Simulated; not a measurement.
**BaY3F11 with one F vacancy: molecular dynamics**

Purpose: to see whether any ions leave their sites. Runs: 80 steps of 2 fs under a Langevin thermostat at 900 K; 110 steps of 3 fs under a Langevin thermostat at 1170 K. Host space group P-1, cell charge +1.

All numbers below are computed with an electronic-structure code (DFT PBE, plane waves, PAW, scalar-relativistic, no spin polarisation).

### Step 1. Starting point

The cell holds 29 atoms (Ba2F21Y6): a = 7.738 Å, b = 8.254 Å, c = 8.287 Å, α = 80.49°, β = 65.08°, γ = 63.75°.

The coordinates stand in the first input below.

### Step 2. Run 1

80 steps of 2 fs under a Langevin thermostat at 900 K.

The input, input.yaml:

```yaml
crystal:
  lattice:
    - [7.737619, 0.0, 0.0]
    - [3.650416, 7.403194, 0.0]
    - [3.491971, -0.194703, 7.512567]
  atoms:
    - { symbol: Ba, position: [0.688968, 0.752945, 0.337337] }
    - { symbol: Ba, position: [0.311032, 0.247055, 0.662663] }
    - { symbol: "Y", position: [0.728969, 0.749209, 0.789784] }
    - { symbol: "Y", position: [0.229305, 0.733876, 0.287405] }
    - { symbol: "Y", position: [0.193078, 0.749891, 0.840009] }
    - { symbol: "Y", position: [0.806922, 0.250109, 0.159991] }
    - { symbol: "Y", position: [0.770695, 0.266124, 0.712595] }
    - { symbol: "Y", position: [0.271031, 0.250791, 0.210216] }
    - { symbol: F, position: [0.002904, 0.952832, 0.169118] }
    - { symbol: F, position: [0.903546, 0.80324, 0.498739] }
    - { symbol: F, position: [0.427483, 0.723261, 0.977616] }
    - { symbol: F, position: [0.54894, 0.122874, 0.311779] }
    - { symbol: F, position: [0.282099, 0.76581, 0.531886] }
    - { symbol: F, position: [0.06859, 0.59875, 0.741688] }
    - { symbol: F, position: [0.816442, 0.809161, 0.993007] }
    - { symbol: F, position: [0.857141, 0.394702, 0.890079] }
    - { symbol: F, position: [0.565821, 0.540265, 0.232774] }
    - { symbol: F, position: [0.23709, 0.459055, 0.379378] }
    - { symbol: F, position: [0.76291, 0.540945, 0.620622] }
    - { symbol: F, position: [0.434179, 0.459735, 0.767226] }
    - { symbol: F, position: [0.142859, 0.605298, 0.109921] }
    - { symbol: F, position: [0.183558, 0.190839, 0.006993] }
    - { symbol: F, position: [0.93141, 0.40125, 0.258312] }
    - { symbol: F, position: [0.717901, 0.23419, 0.468114] }
    - { symbol: F, position: [0.45106, 0.877126, 0.688221] }
    - { symbol: F, position: [0.572517, 0.276739, 0.022384] }
    - { symbol: F, position: [0.096454, 0.19676, 0.501261] }
    - { symbol: F, position: [0.356462, 0.950231, 0.226927] }
    - { symbol: F, position: [0.997096, 0.047168, 0.830882] }
total_charge: 1
basis:
  ecutwfc: 420.0
kpoints:
  mp_grid: { grid: [2, 1, 1] }
hamiltonian:
  xc: pbe
scf:
  occupations: { method: fermi_dirac, width: 0.05 }
  lower_state_search: "off"
md:
  timestep: 2
  n_steps: 80
  ensemble: nvt_langevin
  temperature: 900.0
  initial_velocities: maxwell_boltzmann
  seed: 497476
  friction: 0.005
```

Command:

```
> dft run input.yaml --threads 1 --pin off --max-ram 3072MiB --backend cpu --events-out ev --progress --plain --runs-dir out
```

The log of the run, shortened:

```text
Warning: md: disabling space-group detection — thermal motion breaks the input geometry's symmetry, so no spatial operation reduces the k-mesh or symmetrises the density; time reversal is kept, so that k and −k are solved as one point where they differ and the mesh holds both, and exact [...]
Warning: RAYON_NUM_THREADS=1 ignored (pool sized by the plan → 1); use --threads N
[...]
Pseudopotentials: kind: paw
Pseudopotential: Ba, paw, valence charge 10, recommended cutoff 420 eV (normal), Ba.paw
Pseudopotential: Y, paw, valence charge 11, recommended cutoff 420 eV (normal), Y.paw
Pseudopotential: F, paw, valence charge 7, recommended cutoff 420 eV (normal), F.paw
Functional definition: PBE
[...]
Crystal: 29 atoms, lattice volume = 430.343 Å³
Basis set: ecut = 420 eV, 8413 PW (Γ), exchange–correlation on 108×120×120 points (8 copies of the dense FFT grid, shifted against one another)
Bands: 145, of which v1, the nominal top of the filled ones, is band 116 counted from 1 (115 counted from 0)
Symmetry: 1 space group operations
k-points: 2
[...]
SCF iter   1: F=—  HF=-52032.707956 eV  |F-HF|=—  |Δ(HF+E_count)|=         —  Δρ=1.50e-2  dr2=1.32e0  ethr=1.77e-3  ⟨swp⟩=6.0  Hψ=1122  notcnv=0  defer=6
[...]
md step     0: t =     0.00 fs  T =   869.0 K  F+E_penalty+E_count = -52032.33520925 eV  E_kin = 3.257352 eV  (10 SCF iters)
[...]
md step     4: t =     8.00 fs  T =   722.2 K  F+E_penalty+E_count = -52031.95991600 eV  E_kin = 2.707097 eV  (8 SCF iters)
md step     5: t =    10.00 fs  T =   656.4 K  F+E_penalty+E_count = -52031.75132524 eV  E_kin = 2.460599 eV  (5 SCF iters)
```

### Step 3. The log goes on: dynamics from the start

The log, continued, shortened:

```text
md step     6: t =    12.00 fs  T =   599.9 K  F+E_penalty+E_count = -52031.51327215 eV  E_kin = 2.248908 eV  (5 SCF iters)
[...]
md step    23: t =    46.00 fs  T =   697.3 K  F+E_penalty+E_count = -52031.52511045 eV  E_kin = 2.614040 eV  (6 SCF iters)
[...]
md step    40: t =    80.00 fs  T =   558.0 K  F+E_penalty+E_count = -52030.94849933 eV  E_kin = 2.091533 eV  (8 SCF iters)
[...]
md step    57: t =   114.00 fs  T =   801.9 K  F+E_penalty+E_count = -52031.65349544 eV  E_kin = 3.005979 eV  (6 SCF iters)
[...]
md step    74: t =   148.00 fs  T =   587.5 K  F+E_penalty+E_count = -52030.89100675 eV  E_kin = 2.202176 eV  (6 SCF iters)
md step    75: t =   150.00 fs  T =   579.6 K  F+E_penalty+E_count = -52030.91391836 eV  E_kin = 2.172747 eV  (5 SCF iters)
[...]
md step    80: t =   160.00 fs  T =   660.0 K  F+E_penalty+E_count = -52030.92188536 eV  E_kin = 2.474087 eV  (7 SCF iters)
SCF converged after 7 iterations
Free energy (F): -52030.921885 eV
[...]
E sigma→0 (E₀):  -52030.921885 eV
Fermi energy:    7.903355 eV
[...]
--- Forces (eV/Å), atoms counted from 1 ---
  atom   1  Ba    -0.35102452     0.25185419    -0.38069038
  atom   2  Ba     0.05583908     0.78256314     0.26742319
  atom   3  Y      1.96536926    -2.40524610     0.51257561
  atom   4  Y      0.72369183     0.97793895    -0.80864418
  atom   5  Y     -0.99688364    -1.40567183     1.08906597
  atom   6  Y     -0.29627563    -0.52577644    -0.04914840
  atom   7  Y      0.54998902     2.24193344     2.67456120
  atom   8  Y      1.13340290    -1.39734827    -0.88359792
[...]
--- MD trajectory: 80 steps, t = 0.0 → 160.0 fs ---
  final state: T = 660.0 K   F+E_penalty+E_count = -52030.92188536 eV   E_kin = 2.474087 eV
```

It took 11 min on 1 thread of Arm Neoverse V1, shared host; peak memory 0.82 GiB.

### Step 4. Frames and traces

One step in 4; energies are changes from step 0; msd is the mean square displacement from the start, the centre of mass held:

```tsv
time (fs)	T (K)	potential energy change (meV/atom)	msd F (Å²)	msd Y (Å²)	msd Ba (Å²)
0.0	869	0.0	0.000	0.000	0.000
8.0	722	12.9	0.006	0.002	0.001
16.0	481	44.3	0.021	0.006	0.002
24.0	454	50.5	0.034	0.012	0.003
32.0	549	34.3	0.042	0.019	0.003
40.0	657	26.8	0.051	0.026	0.004
48.0	674	29.2	0.065	0.034	0.006
56.0	626	33.2	0.084	0.040	0.007
64.0	625	39.4	0.103	0.043	0.008
72.0	542	48.0	0.120	0.047	0.010
80.0	558	47.8	0.132	0.053	0.011
88.0	673	37.7	0.138	0.057	0.013
96.0	681	34.3	0.140	0.059	0.015
104.0	640	33.8	0.142	0.059	0.016
112.0	740	25.6	0.145	0.060	0.017
120.0	892	22.1	0.157	0.060	0.019
128.0	734	30.3	0.176	0.061	0.021
136.0	607	44.9	0.197	0.064	0.023
144.0	540	51.0	0.215	0.070	0.025
152.0	597	48.6	0.231	0.075	0.028
160.0	660	48.7	0.248	0.079	0.032
```

time (fs), T (K) and a bar:
```
      0.0        869 ##############################
      6.0        749 ######################
     14.0        535 #######
     20.0        429 
     28.0        499 #####
     34.0        595 ###########
     42.0        690 ##################
     48.0        674 #################
     56.0        626 #############
     62.0        621 #############
     70.0        543 ########
     76.0        539 #######
     84.0        592 ###########
     90.0        693 ##################
     98.0        665 ################
    104.0        640 ##############
    112.0        740 #####################
    118.0        849 #############################
    126.0        777 ########################
    132.0        665 ################
    140.0        591 ###########
    146.0        566 #########
    154.0        604 ############
    160.0        660 ################
```

Pair distribution over the second half of the run:

```tsv
r (Å)	g F–F	g Y–F	g Ba–F
0.68	0.00	0.00	0.00
0.84	0.00	0.00	0.00
1.00	0.00	0.00	0.00
1.16	0.00	0.00	0.00
1.32	0.00	0.00	0.00
1.48	0.00	0.00	0.00
1.64	0.00	0.00	0.00
1.80	0.00	0.00	0.00
1.96	0.00	0.36	0.00
2.12	0.00	3.05	0.00
2.28	0.16	6.17	0.07
2.44	0.83	3.07	1.52
2.60	2.17	1.12	1.90
2.76	2.77	0.41	3.19
2.92	2.30	0.29	3.63
3.08	1.23	0.25	2.01
```

First peaks of g(r) (not always the tallest), and, where a minimum follows, the mean number of second-named atoms round a first-named one up to the next minimum:

```tsv
pair	peak (Å)	height	minimum (Å)	neighbours
Y–F	2.28	6.2	-	-
```

### Step 5. Frames from the trajectory

Positions (Å) and forces (eV/Å):

```xyz
29
Lattice="7.738 0.000 0.000 3.650 7.403 0.000 3.492 -0.195 7.513" Properties=species:S:1:pos:R:3:forces:R:3 pbc="T T T" time_fs=54.0 T=662 dE=0.9401
Ba    9.275    5.515    2.450   -0.221    0.466    0.231
Ba    5.672    1.697    4.984   -0.066   -0.199   -0.297
Y    10.986    5.117    6.076    1.254    1.652    0.484
Y     5.371    5.416    2.171    0.564    1.453    0.380
Y     7.083    5.354    6.335   -0.649    0.940   -0.364
Y     7.691    1.900    1.233    0.093   -1.032    0.444
Y     9.612    2.028    5.259   -1.994   -3.374    0.956
Y     3.753    1.875    1.651    0.160   -0.927   -1.014
F     4.232    7.199    1.292    0.040   -0.076    0.404
F    11.431    6.060    3.793    1.014   -0.513    0.191
F     9.147    5.332    7.351    0.274   -0.621    0.084
F     5.874    0.997    2.257   -0.249    0.271    0.100
F     6.619    5.545    4.078    0.291    0.255   -0.347
F     5.216    4.181    5.585   -0.410    0.393    0.582
F    12.898    6.056    7.536   -0.605   -0.810   -1.261
F    11.112    2.952    6.952   -0.443    0.208   -1.190
F     7.233    4.105    1.633   -0.473   -0.172    0.407
F     4.844    3.468    2.875   -0.299   -0.954   -0.073
F    10.293    3.776    4.626    0.469    1.177   -1.029
F     7.739    3.353    5.722    0.680    0.046   -0.119
F     3.543    4.458    0.807    0.258   -0.148    0.517
F     2.326    1.805   -0.088   -0.081   -0.193    0.926
F     9.575    2.715    2.306   -0.447    0.216   -0.497
F     7.909    1.609    3.822    0.581   -0.161    0.182
F     9.289    6.185    5.079   -0.389    0.278    0.339
F     5.284    1.799   -0.102    0.068    0.373   -0.021
F     3.191    1.057    3.745    0.429    0.584    0.168
F     7.093    6.936    1.483   -0.086    0.347    0.396
F    10.882    0.293    6.409    0.237    0.522   -0.580
29
Lattice="7.738 0.000 0.000 3.650 7.403 0.000 3.492 -0.195 7.513" Properties=species:S:1:pos:R:3:forces:R:3 pbc="T T T" time_fs=106.0 T=703 dE=0.9428
Ba    9.367    5.505    2.461   -0.143   -0.218    0.749
Ba    5.665    1.677    4.902   -0.214    0.594    0.392
Y    10.970    5.122    6.190   -0.252    0.086   -1.246
Y     5.413    5.639    2.340    0.329   -2.095    0.013
Y     6.963    5.521    6.274    2.435   -0.132   -0.052
Y     7.706    1.879    1.111   -0.306    0.292   -0.498
Y     9.544    1.903    5.338    1.269    0.631   -1.806
Y     3.751    1.791    1.500   -0.077    1.610    1.135
F     4.137    7.155    1.595   -0.604    0.488   -0.499
F    11.805    6.094    4.096   -0.343   -0.467    0.182
F     9.088    5.123    7.478    0.267    0.485   -0.039
F     5.909    1.227    2.288    0.230   -0.850   -0.655
F     6.761    5.791    4.005    0.378   -0.092    0.398
F     5.354    4.354    5.707   -0.670   -1.097   -0.299
F    12.865    6.096    7.326   -0.941    0.233    0.271
F    11.087    2.896    6.583    0.340    0.881    1.579
F     7.152    4.095    1.615    0.352   -0.004   -0.038
F     4.824    3.322    2.794   -0.020    0.880   -0.224
F    10.445    3.841    4.504   -0.247    0.418   -0.102
F     8.114    3.483    5.516   -1.143    1.033    0.434
F     3.445    4.402    0.927   -0.223    0.252   -0.354
F     1.975    1.638    0.075    0.700   -0.233   -0.251
F     9.316    2.643    2.221    0.617    0.171    0.548
F     8.004    1.258    4.199   -0.730   -0.696   -0.899
F     9.127    6.300    5.239    0.550   -0.005    0.101
F     5.188    1.715   -0.283   -0.663   -0.203    1.360
F     3.502    1.240    3.776   -0.836    0.046   -0.462
F     7.113    7.057    1.626   -0.059   -0.471   -0.302
F    11.018    0.553    6.340    0.004   -1.538    0.562
29
Lattice="7.738 0.000 0.000 3.650 7.403 0.000 3.492 -0.195 7.513" Properties=species:S:1:pos:R:3:forces:R:3 pbc="T T T" time_fs=160.0 T=660 dE=1.4133
Ba    9.465    5.536    2.571   -0.351    0.252   -0.381
Ba    5.680    1.724    4.846    0.056    0.783    0.267
Y    10.805    5.444    6.181    1.965   -2.405    0.513
Y     5.513    5.551    2.426    0.724    0.978   -0.809
Y     7.141    5.606    6.198   -0.997   -1.406    1.089
Y     7.695    1.883    0.999   -0.296   -0.526   -0.049
Y     9.526    1.878    5.029    0.550    2.242    2.675
Y     3.616    1.996    1.506    1.133   -1.397   -0.884
F     3.982    6.917    1.437    0.069    0.788    0.272
F    11.938    5.738    4.193   -0.326    0.472   -0.478
F     9.102    5.247    7.623   -0.008    0.039   -0.818
F     5.951    1.004    2.169   -0.146    0.589   -0.049
F     6.951    6.072    4.056   -0.056   -0.363   -0.099
F     5.515    4.024    5.672    0.346    0.785    0.161
F    12.489    6.411    6.961    0.511   -0.454   -0.086
F    11.013    3.038    6.815   -0.098   -0.050    0.307
F     7.148    3.990    1.826    0.690   -0.143    0.270
F     4.784    3.563    2.424   -0.448   -0.674    0.542
F    10.374    3.885    4.593    0.325    0.109   -0.579
F     8.165    3.809    5.362   -0.582   -0.200    0.028
F     3.192    4.644    0.618   -0.402   -0.643    0.032
F     2.100    1.335    0.072   -0.684    0.627   -0.166
F     9.417    2.509    2.392   -0.827    0.498   -0.563
F     8.126    0.916    4.034   -1.715   -0.566   -0.629
F     9.330    6.555    5.272   -0.952    0.454   -0.501
F     4.933    1.883   -0.326   -0.002    0.277   -0.041
F     3.334    1.339    3.730    1.306   -0.220   -0.664
F     7.169    6.993    1.526   -0.073    0.201    0.456
F    10.894    0.504    6.321    0.290   -0.046    0.184
```

On run 1: Against a set 900 K the second half averages 672 K with a spread of 92 K (in equilibrium 29 atoms would scatter by about 136 K, over a far longer run); 38 meV/atom has gone into potential energy, and a thermostat that acts over some 200 fs has not made it up in 160 fs. The farthest move is 0.98 Å against a mean nearest distance of 2.3 Å: a large displacement, and the run is too short to tell whether atoms leave their places.

### Step 6. Run 2

110 steps of 3 fs under a Langevin thermostat at 1170 K, starting from the last frame of an earlier run, with new velocities.

The input, input.yaml:

```yaml
crystal:
  lattice:
    - [7.737619, 0.0, 0.0]
    - [3.650416, 7.403194, 0.0]
    - [3.491971, -0.194703, 7.512567]
  atoms:
    - { symbol: Ba, position: [0.71178227, 0.75676949, 0.3422381] }
    - { symbol: Ba, position: [0.32509622, 0.24983007, 0.64510302] }
    - { symbol: "Y", position: [0.66799369, 0.75705314, 0.82275605] }
    - { symbol: "Y", position: [0.20899906, 0.75829102, 0.32299604] }
    - { symbol: "Y", position: [0.18302464, 0.77898309, 0.82506968] }
    - { symbol: "Y", position: [0.81288522, 0.25778286, 0.13297257] }
    - { symbol: "Y", position: [0.80109815, 0.2712663, 0.669429] }
    - { symbol: "Y", position: [0.24715644, 0.27488657, 0.20047511] }
    - { symbol: F, position: [-0.01485702, 0.93941476, 0.19125278] }
    - { symbol: F, position: [0.91837193, 0.78974485, 0.55818509] }
    - { symbol: F, position: [0.37147809, 0.73546493, 1.01471461] }
    - { symbol: F, position: [0.57119097, 0.14326978, 0.28875696] }
    - { symbol: F, position: [0.26099736, 0.83445212, 0.53992379] }
    - { symbol: F, position: [0.10630632, 0.56336366, 0.75494507] }
    - { symbol: F, position: [0.77584004, 0.89032829, 0.92655662] }
    - { symbol: F, position: [0.80904481, 0.43424359, 0.9071124] }
    - { symbol: F, position: [0.55690445, 0.54529879, 0.24303669] }
    - { symbol: F, position: [0.24152395, 0.48980189, 0.32271228] }
    - { symbol: F, position: [0.80970599, 0.54080736, 0.61138908] }
    - { symbol: F, position: [0.48158385, 0.53327644, 0.7136891] }
    - { symbol: F, position: [0.07842103, 0.6294297, 0.08224276] }
    - { symbol: F, position: [0.18187366, 0.18062492, 0.00960191] }
    - { symbol: F, position: [0.9095046, 0.34727787, 0.31842016] }
    - { symbol: F, position: [0.74277249, 0.13783478, 0.53701303] }
    - { symbol: F, position: [0.46265225, 0.90387637, 0.70170567] }
    - { symbol: F, position: [0.53763014, 0.25316192, -0.04339845] }
    - { symbol: F, position: [0.11535381, 0.19387782, 0.49648186] }
    - { symbol: F, position: [0.38676009, 0.94990567, 0.20311723] }
    - { symbol: F, position: [0.9855979, 0.0902753, 0.8414195] }
total_charge: 1
basis:
  ecutwfc: 420.0
kpoints:
  mp_grid: { grid: [2, 1, 1] }
hamiltonian:
  xc: pbe
scf:
  occupations: { method: fermi_dirac, width: 0.05 }
  lower_state_search: "off"
md:
  timestep: 3.0
  n_steps: 110
  ensemble: nvt_langevin
  temperature: 1170.0
  initial_velocities: maxwell_boltzmann
  seed: 648042
  friction: 0.005
```

Command:

```
> dft run input.yaml --threads 1 --pin off --max-ram 3072MiB --backend cpu --events-out ev --progress --plain --runs-dir out
```

The log of the run, shortened:

```text
Warning: md: disabling space-group detection — thermal motion breaks the input geometry's symmetry, so no spatial operation reduces the k-mesh or symmetrises the density; time reversal is kept, so that k and −k are solved as one point where they differ and the mesh holds both, and exact [...]
Warning: RAYON_NUM_THREADS=1 ignored (pool sized by the plan → 1); use --threads N
[...]
[... 5 set-up lines as earlier in the session ...]
[...]
Crystal: 29 atoms, lattice volume = 430.343 Å³
Basis set: ecut = 420 eV, 8413 PW (Γ), exchange–correlation on 108×120×120 points (8 copies of the dense FFT grid, shifted against one another)
Bands: 145, of which v1, the nominal top of the filled ones, is band 116 counted from 1 (115 counted from 0)
[... 1 set-up line as earlier in the session ...]
k-points: 2
[...]
SCF iter   1: F=—  HF=-52031.050563 eV  |F-HF|=—  |Δ(HF+E_count)|=         —  Δρ=1.29e-2  dr2=5.02e-1  ethr=1.77e-3  ⟨swp⟩=6.5  Hψ=1203  notcnv=0  defer=2
[...]
md step     0: t =     0.00 fs  T =  1129.7 K  F+E_penalty+E_count = -52030.92188530 eV  E_kin = 4.234558 eV  (9 SCF iters)
[...]
md step     5: t =    15.00 fs  T =   854.7 K  F+E_penalty+E_count = -52029.90396515 eV  E_kin = 3.203748 eV  (7 SCF iters)
md step     6: t =    18.00 fs  T =   766.9 K  F+E_penalty+E_count = -52029.56335724 eV  E_kin = 2.874909 eV  (7 SCF iters)
```

### Step 7. The output, continued: dynamics from the last frame of the run before

Output, continued, shortened:

```text
md step     7: t =    21.00 fs  T =   669.5 K  F+E_penalty+E_count = -52029.20099893 eV  E_kin = 2.509526 eV  (7 SCF iters)
[...]
md step    24: t =    72.00 fs  T =   851.3 K  F+E_penalty+E_count = -52030.59044918 eV  E_kin = 3.191312 eV  (7 SCF iters)
[...]
md step    41: t =   123.00 fs  T =  1010.2 K  F+E_penalty+E_count = -52030.36343556 eV  E_kin = 3.786944 eV  (7 SCF iters)
[...]
md step    58: t =   174.00 fs  T =  1107.7 K  F+E_penalty+E_count = -52030.04822105 eV  E_kin = 4.152232 eV  (7 SCF iters)
[...]
md step    74: t =   222.00 fs  T =  1291.9 K  F+E_penalty+E_count = -52029.47060855 eV  E_kin = 4.842863 eV  (7 SCF iters)
[...]
md step   110: t =   330.00 fs  T =  1332.9 K  F+E_penalty+E_count = -52030.93446433 eV  E_kin = 4.996384 eV  (8 SCF iters)
SCF converged after 8 iterations
Free energy (F): -52030.934464 eV
[...]
E sigma→0 (E₀):  -52030.934464 eV
Fermi energy:    7.772965 eV
[...]
--- Forces (eV/Å), atoms counted from 1 ---
  atom   1  Ba     1.02649760     0.77076228     0.77443355
  atom   2  Ba     0.18801596    -1.01507871     1.09658785
  atom   3  Y     -1.08492376    -0.05707635     0.34161723
  atom   4  Y      0.47074651     1.09847958     0.61594365
  atom   5  Y     -1.02311257    -0.26560571    -0.03656880
  atom   6  Y     -0.76025754    -0.31787805    -0.57094921
  atom   7  Y     -0.64995179     0.05779870     1.65252998
  atom   8  Y      0.91455463     0.69960194     0.03525531
[...]
--- MD trajectory: 110 steps, t = 0.0 → 330.0 fs ---
  final state: T = 1332.9 K   F+E_penalty+E_count = -52030.93446433 eV   E_kin = 4.996384 eV
```

Run time: 16 min. Hardware: 1 thread of Arm Neoverse V1, shared host; peak memory 0.82 GiB.

(Part 1 of 2 ends here.)
